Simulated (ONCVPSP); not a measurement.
# Cu: generating and testing an ONCV potential

Aim: build the potential from the settings below, then test how well it stands in for the atom: other configurations, scattering, ghost states and the plane-wave cutoff that it needs.

Program: ONCVPSP 4.0.1.1 (patched build). Reference atom: PBE, scalar-relativistic, spherical and spin-unpolarised. All values are calculated.

### Step 1. Starting point

The settings as typed:

- element: copper (Cu, Z = 29)
- type: optimised norm-conserving Vanderbilt (ONCV)
- frozen core: [Ne]
- valence charge: 19
- reference configuration: 3s2 3p6 3d10 4s1
- partial waves: 3s+4s: rc 1.05 bohr, ncon 4, nbas 9, qcut 12.4 1/bohr, 3 projectors, debl 2.8 Ha; 3p: rc 0.70 bohr, ncon 3, nbas 6, qcut 13.3 1/bohr, 2 projectors, debl 2.7 Ha; 3d: rc 1.55 bohr, ncon 3, nbas 8, qcut 9.8 1/bohr, 1 projector
- local potential: polynomial inside 0.55 bohr (lpopt 5, dvloc0 0 Ha)
- core correction: not asked for

The nodes and maxima of the atom's own shells, from an earlier all-electron run, set the scale for the radii.

All-electron outer shells of the reference configuration (PBE, scalar-relativistic, ld1.x):

| shell | level (eV) | outermost node (bohr) | outermost maximum (bohr) |
| --- | --- | --- | --- |
| 2p | -916.98 | – | 0.16 |
| 3s | -114.70 | 0.29 | 0.61 |
| 3p | -72.14 | 0.26 | 0.62 |
| 3d | -5.04 | – | 0.60 |
| 4s | -4.61 | 0.89 | 2.27 |
| 4p | -0.70 | 0.97 | 3.65 |

### Step 2. Generation

Cu.dat reads:

```
# ATOM AND REFERENCE CONFIGURATION
# atsym  z   nc   nv     iexc    psfile
  Cu 29.00    3    4        4      upf
#
#   n    l    f
    1    0    2.00
    2    0    2.00
    2    1    6.00
    3    0    2.00
    3    1    6.00
    3    2   10.00
    4    0    1.00
#
# PSEUDOPOTENTIAL AND OPTIMIZATION
# lmax
    2
#
#   l,   rc,      ep,       ncon, nbas, qcut
    0    1.05    0.00    4    9   12.40
    1    0.70    0.00    3    6   13.30
    2    1.55    0.00    3    8    9.80
#
# LOCAL POTENTIAL
# lloc, lpopt,  rc(5),   dvloc0
    4    5    0.55    0.00
#
# VANDERBILT-KLEINMAN-BYLANDER PROJECTORs
# l, nproj, debl
    0    3    2.80
    1    2    2.70
    2    1    2.90
#
# MODEL CORE CHARGE
# icmod, fcfact, rcfact
    0    0.00    0.00
#
# LOG DERIVATIVE ANALYSIS
# epsh1, epsh2, depsh
   -6.00    5.00    0.04
#
# OUTPUT GRID
# rlmax, drl
    6.00    0.01
#
# TEST CONFIGURATIONS
# ncnf
    4
# nvcnf
#   n    l    f
    4
    3    0    2.00
    3    1    6.00
    3    2   10.00
    4    0    0.00
#
    4
    3    0    2.00
    3    1    6.00
    3    2    9.00
    4    0    0.00
#
    4
    3    0    2.00
    3    1    6.00
    3    2    8.00
    4    0    0.00
#
    4
    3    0    2.00
    3    1    6.00
    3    2   10.00
    4    0    0.50
#
```

Started as:

```
$ oncvpsp.x < Cu.dat > Cu.out
```

The output, Cu.out (without the consistency checks and plot data):

```text
ONCVPSP  (Optimized Norm-Conservinng Vanderbilt PSeudopotential)
scalar-relativistic version 4.0.1.1, modified

#   n    l    f        energy (Ha)
    1    0    2.00    -3.2527452E+02
    2    0    2.00    -3.9045224E+01
    2    1    6.00    -3.3698282E+01
    3    0    2.00    -4.2152924E+00
    3    1    6.00    -2.6512387E+00
    3    2   10.00    -1.8516466E-01
    4    0    1.00    -1.6941097E-01

Reference configufation results
  iterations    31
  all-electron total energy (Ha)   -1.65484922D+03

Begin loop to  construct optimized pseudo wave functions
and semi-local pseudopoentials for all angular momenta

   Wellstate for l =  0  n =  5
     eigenvalue =   2.6306
     asymptotic potential =   3.1306
     half-point radius =  2.3752

Calculating optimized projector #   1

 for l=   0

    Fraction of norm inside rc  0.891775
    Optimizing pswf for qcut=  12.38 a_B^-1,  ecut=  76.66 Ha
    Residual kinetic energy error=  1.23D-06 Ha

    Energy error per electron        Cutoff
         Ha          eV             Ha
         0.01000     0.27211       42.01
         0.00100     0.02721       53.83
         0.00010     0.00272       62.95
         0.00001     0.00027       69.87

Calculating optimized projector #   2

 for l=   0

    Fraction of norm inside rc  0.023351
    Optimizing pswf for qcut=  12.38 a_B^-1,  ecut=  76.66 Ha
    Residual kinetic energy error=  3.22D-07 Ha

    Energy error per electron        Cutoff
         Ha          eV             Ha
         0.01000     0.27211       24.32
         0.00100     0.02721       43.06
         0.00010     0.00272       55.53
         0.00001     0.00027       65.37

Calculating optimized projector #   3

 for l=   0

    Fraction of norm inside rc  0.047812
    Optimizing pswf for qcut=  12.38 a_B^-1,  ecut=  76.66 Ha
    Residual kinetic energy error=  1.83D-06 Ha

    Energy error per electron        Cutoff
         Ha          eV             Ha
         0.01000     0.27211       35.42
         0.00100     0.02721       51.01
         0.00010     0.00272       62.37
         0.00001     0.00027       70.94

   Wellstate for l =  1  n =  4
     eigenvalue =   0.0488
     asymptotic potential =   0.5488
     half-point radius =  7.1477

Calculating optimized projector #   1

 for l=   1

    Fraction of norm inside rc  0.487637
    Optimizing pswf for qcut=  13.28 a_B^-1,  ecut=  88.12 Ha
    Residual kinetic energy error=  2.85D-04 Ha

    Energy error per electron        Cutoff
         Ha          eV             Ha
         0.01000     0.27211       33.94
         0.00100     0.02721       74.16
         0.00010     0.00272      178.73
         0.00001     0.00027      332.83

Calculating optimized projector #   2

 for l=   1

    Fraction of norm inside rc  0.013609
    Optimizing pswf for qcut=  13.28 a_B^-1,  ecut=  88.12 Ha
    Residual kinetic energy error=  1.20D-05 Ha

    Energy error per electron        Cutoff
         Ha          eV             Ha
         0.01000     0.27211       20.87
         0.00100     0.02721       31.17
         0.00010     0.00272       63.44
         0.00001     0.00027       90.73

Calculating optimized projector #   1

 for l=   2

    Fraction of norm inside rc  0.829067
    Optimizing pswf for qcut=   9.80 a_B^-1,  ecut=  47.99 Ha
    Residual kinetic energy error=  1.58D-05 Ha

    Energy error per electron        Cutoff
         Ha          eV             Ha
         0.01000     0.27211       33.32
         0.00100     0.02721       38.81
         0.00010     0.00272       43.49
         0.00001     0.00027       97.73

Construct Vanderbilt / Kleinmman-Bylander projectors

B matrix Hermiticity error, ll=   0
   1   2    4.3111E-04
   1   3   -1.0335E-03
   2   3    1.0224E-04

  Orthonormal projector coefficients  4.3342E+01  8.6724E+00  9.3047E-01

B matrix Hermiticity error, ll=   1
   1   2    2.2725E-04

  Orthonormal projector coefficients  1.9766E+01  2.7325E+00

Pseudoatom total energy -187.554934

Diagnostic tests using Vanderbilt-Kleinman-Bylander pseudopotentials
  1 or more projectors used as specified by nproj input data

   l    rcore       rmatch      e in        delta e   norm test  slope test

   0   1.0520890   1.0840327  -4.2152924  -0.0000001   1.0002363   1.0002366
   0   1.0520890   1.0840327  -0.1694110   0.0000078   1.0000815   1.0000693
   0   1.0520890   1.0840327   2.6305890   0.0001622   1.0005121   1.0005121

   1   0.7004704   0.7217382  -2.6512387  -0.0000087   1.0002219   1.0004221
   1   0.7004704   0.7217382   0.0487613   0.0002830   1.0005411   1.0005411

   2   1.5521055   1.5992308  -0.1851647  -0.0000378   0.9999788   0.9999275

 Testing for bound ghosts
   n   l    E NL Schr. Eq   E Basis Diag.   E Cutoff

   1   0       -4.215292       -4.215273    405.17
   2   0       -0.169403        0.191571    405.17

   2   1       -2.651247       -2.633327    312.86

   3   2       -0.185202       -0.182925    107.28

 Testing for highly-localized positive-energy ghosts
       l    <radius>/rc     E Basis Diag.   E Cutoff

       0        0.670898       31.170955    405.17  WARNING - GHOST(+)

Test configuration 0

   n   l     f        eae           eps        diff
   1   0  2.0000 -325.27451999
   2   0  2.0000  -39.04522397
   2   1  6.0000  -33.69828223
   3   0  2.0000   -4.21529237   -4.21529249   -1.17D-07
   3   1  6.0000   -2.65123870   -2.65124736   -8.66D-06
   3   2 10.0000   -0.18516466   -0.18520247   -3.78D-05
   4   0  1.0000   -0.16941097   -0.16940318    7.79D-06

    Total energies and differences
      AE_ref= -1.65484922D+03  AE_tst= -1.65484922D+03  dif=  0.00D+00
      PS_ref= -1.87554934D+02  PS_tst= -1.87554934D+02  dif= -3.75D-12
      PSP excitation error=  3.75D-12

Test configuration 1

   n   l     f        eae           eps        diff
   1   0  2.0000 -325.59186900
   2   0  2.0000  -39.35290449
   2   1  6.0000  -34.00678728
   3   0  2.0000   -4.53200588   -4.53123049    7.75D-04
   3   1  6.0000   -2.96913099   -2.96813700    9.94D-04
   3   2 10.0000   -0.50194273   -0.50251175   -5.69D-04

    Total energies and differences
      AE_ref= -1.65484922D+03  AE_tst= -1.65454971D+03  dif=  3.00D-01
      PS_ref= -1.87554934D+02  PS_tst= -1.87255746D+02  dif=  2.99D-01
      PSP excitation error=  3.26D-04

Test configuration 2

   n   l     f        eae           eps        diff
   1   0  2.0000 -326.21755518
   2   0  2.0000  -39.99094519
   2   1  6.0000  -34.64342349
   3   0  2.0000   -5.15541721   -5.15991688   -4.50D-03
   3   1  6.0000   -3.58743895   -3.59186668   -4.43D-03
   3   2  9.0000   -1.08881248   -1.08999460   -1.18D-03

    Total energies and differences
      AE_ref= -1.65484922D+03  AE_tst= -1.65376575D+03  dif=  1.08D+00
      PS_ref= -1.87554934D+02  PS_tst= -1.86470519D+02  dif=  1.08D+00
      PSP excitation error= -9.46D-04

Test configuration 3

psatom: WARNING lschvkbb convergence error n,l,iter=   3   2   3
ea(ii),et,emin,emax -1.852025E-01 -2.037227E-01 -2.037227E-01 -2.037227E-01
run_config: WARNING for fully non-local PS atom, stg. 1
 WARNING no output for configuration 4

Test configuration 4

   n   l     f        eae           eps        diff
   1   0  2.0000 -325.42463590
   2   0  2.0000  -39.19106666
   2   1  6.0000  -33.84449351
   3   0  2.0000   -4.36527124   -4.36484361    4.28D-04
   3   1  6.0000   -2.80180085   -2.80128464    5.16D-04
   3   2 10.0000   -0.33555824   -0.33580106   -2.43D-04
   4   0  0.5000   -0.29759291   -0.29732720    2.66D-04

    Total energies and differences
      AE_ref= -1.65484922D+03  AE_tst= -1.65473295D+03  dif=  1.16D-01
      PS_ref= -1.87554934D+02  PS_tst= -1.87438770D+02  dif=  1.16D-01
      PSP excitation error=  1.12D-04
```

Run time: 4.1 s. Hardware: 1 thread of Intel Xeon Platinum 8375C at 2.90GHz, shared host.

All-electron and pseudo partial waves u(r) = r·R(r), from the program's wave files:

| r (bohr) | 3p AE | 3p PS |
| --- | --- | --- |
| 0.078 | -0.5287 | 0.0491 |
| 0.155 | -0.6029 | 0.1868 |
| 0.232 | -0.1914 | 0.3935 |
| 0.310 | 0.3360 | 0.6383 |
| 0.388 | 0.7720 | 0.8773 |
| 0.465 | 1.0560 | 1.0708 |
| 0.542 | 1.2030 | 1.1963 |
| 0.620 | 1.2446 | 1.2419 |
| 0.698 | 1.2131 | 1.2128 |
| 0.775 | 1.1386 | 1.1383 |
| 0.852 | 1.0413 | 1.0411 |
| 0.930 | 0.9335 | 0.9333 |
| 1.008 | 0.8254 | 0.8252 |
| 1.085 | 0.7236 | 0.7234 |
| 1.162 | 0.6295 | 0.6294 |
| 1.240 | 0.5433 | 0.5432 |
| 1.318 | 0.4667 | 0.4666 |
| 1.395 | 0.4001 | 0.4000 |
| 1.472 | 0.3420 | 0.3420 |
| 1.550 | 0.2910 | 0.2909 |
| 1.628 | 0.2471 | 0.2470 |
| 1.705 | 0.2099 | 0.2098 |
| 1.782 | 0.1780 | 0.1780 |
| 1.860 | 0.1505 | 0.1505 |
| 1.938 | 0.1271 | 0.1271 |
| 2.015 | 0.1075 | 0.1075 |

### Step 3. The configuration tests of the same run

1 test gave no usable energy difference (3s2 3p6 3d8 4s0).

The tests as a table, with energies relative to 3s2 3p6 3d10 4s1.

```tsv
valence configuration	charge	ΔE all-electron (eV)	error AE − PS (meV)
3s2 3p6 3d10 4s0	+1	8.150	+8.9
3s2 3p6 3d9 4s0	+2	29.483	-26
3s2 3p6 3d10 4s0.5	+0.5	3.164	+3.0
```

### Step 4. Scattering by logarithmic derivatives

Taken from the files of the generation run. The phase is arctan(r·R′/R) of the radial function R, unwrapped, with energies in Ha. A pole is an energy at which the radial function vanishes at the test radius. The pseudo phase is shifted by a multiple of π to meet the all-electron one at the reference energy. Levels narrower than the energy grid can be missing from the poles. The last column is the largest difference on the grid between −0.5 and +0.5 Ha.

| channel | radius (bohr) | reference (Ha) | poles AE | poles PS | window around the reference with phases within 0.05 rad (Ha) | largest difference near zero (rad) |
| --- | --- | --- | --- | --- | --- | --- |
| s | 1.06 | -0.17 | -2.67 | -2.67 | the whole range | 0.000 |
| p | 0.71 | -2.65 | none | none | the whole range | 0.000 |
| d | 1.57 | -0.19 | 0.23 | 0.24 | below 1.0 | 0.019 |

Phases (rad) along the scan:

| E (Ha) | d AE | d PS | p AE | p PS |
| --- | --- | --- | --- | --- |
| -5.96 | 1.351 | 1.351 | -0.171 | -0.171 |
| -5.40 | 1.338 | 1.338 | -0.345 | -0.345 |
| -4.84 | 1.323 | 1.323 | -0.508 | -0.508 |
| -4.28 | 1.304 | 1.304 | -0.655 | -0.655 |
| -3.72 | 1.280 | 1.280 | -0.783 | -0.783 |
| -3.16 | 1.248 | 1.249 | -0.892 | -0.892 |
| -2.60 | 1.204 | 1.206 | -0.984 | -0.984 |
| -2.04 | 1.135 | 1.140 | -1.062 | -1.062 |
| -1.48 | 1.007 | 1.016 | -1.128 | -1.128 |
| -0.92 | 0.652 | 0.672 | -1.185 | -1.185 |
| -0.36 | -0.771 | -0.767 | -1.233 | -1.233 |
| 0.20 | -1.555 | -1.547 | -1.275 | -1.275 |
| 0.76 | -1.819 | -1.786 | -1.312 | -1.312 |
| 1.32 | -2.059 | -1.967 | -1.345 | -1.345 |
| 1.88 | -2.469 | -2.204 | -1.374 | -1.374 |
| 2.44 | -3.271 | -2.624 | -1.401 | -1.401 |
| 3.00 | -3.972 | -3.317 | -1.424 | -1.424 |
| 3.56 | -4.288 | -3.902 | -1.446 | -1.446 |
| 4.12 | -4.444 | -4.207 | -1.466 | -1.466 |
| 4.68 | -4.536 | -4.370 | -1.485 | -1.485 |

### Step 5. Plane-wave cutoff and ghosts

From the same output: the cutoffs (Ha) at which the residual kinetic energy of the hardest occupied pseudo-wave falls to 1 and 0.1 mHa per electron are 74 Ha and 179 Ha.

The program's own ghost test: no bound ghost flagged; GHOST(+) flagged for s at 848.2 eV.

Cutoff (Ha) at which the first wave of each channel reaches a given error (Ha per electron):

| error | s | p | d |
| --- | --- | --- | --- |
| 1.0e-02 | 42.0 | 33.9 | 33.3 |
| 3.2e-03 | 48.2 | 58.8 | 36.2 |
| 1.0e-03 | 53.8 | 74.2 | 38.8 |
| 3.2e-04 | 58.6 | 87.4 | 41.4 |
| 1.0e-04 | 63.0 | 178.7 | 43.5 |
| 3.2e-05 | 66.5 | 232.8 | 46.6 |
| 1.0e-05 | 69.9 | 332.8 | 97.7 |

### Step 6. Results

| quantity | value |
| --- | --- |
| cutoffs for 1 and 0.1 mHa per electron, occupied waves | 74 Ha and 179 Ha |
| bound ghosts | none found |
| GHOST(+) flags | s at 848 eV |
| largest test error (AE − PS) | -26 meV, for 3s2 3p6 3d9 4s0 (1 test unsolved) |
| largest phase difference near zero energy, channels read | 0.019 rad |

**Reading.** By total energies transferability is fair where solved: the largest error is 26 meV on 29.5 eV, for 3s2 3p6 3d9 4s0. Of the tests 1 gave no usable energy difference, which is a warning in itself. By its cutoff, 74 Ha for the looser tolerance, it is very hard. At the looser tolerance the 3p wave is the slowest; 3s needs 54 Ha. It is free of bound ghosts as far as tested. Near zero energy the phases of the channels with partial waves agree within 0.019 rad. The program also flags highly localised states, GHOST(+) (s). These are tests on the free atom; a crystal test is still owed.
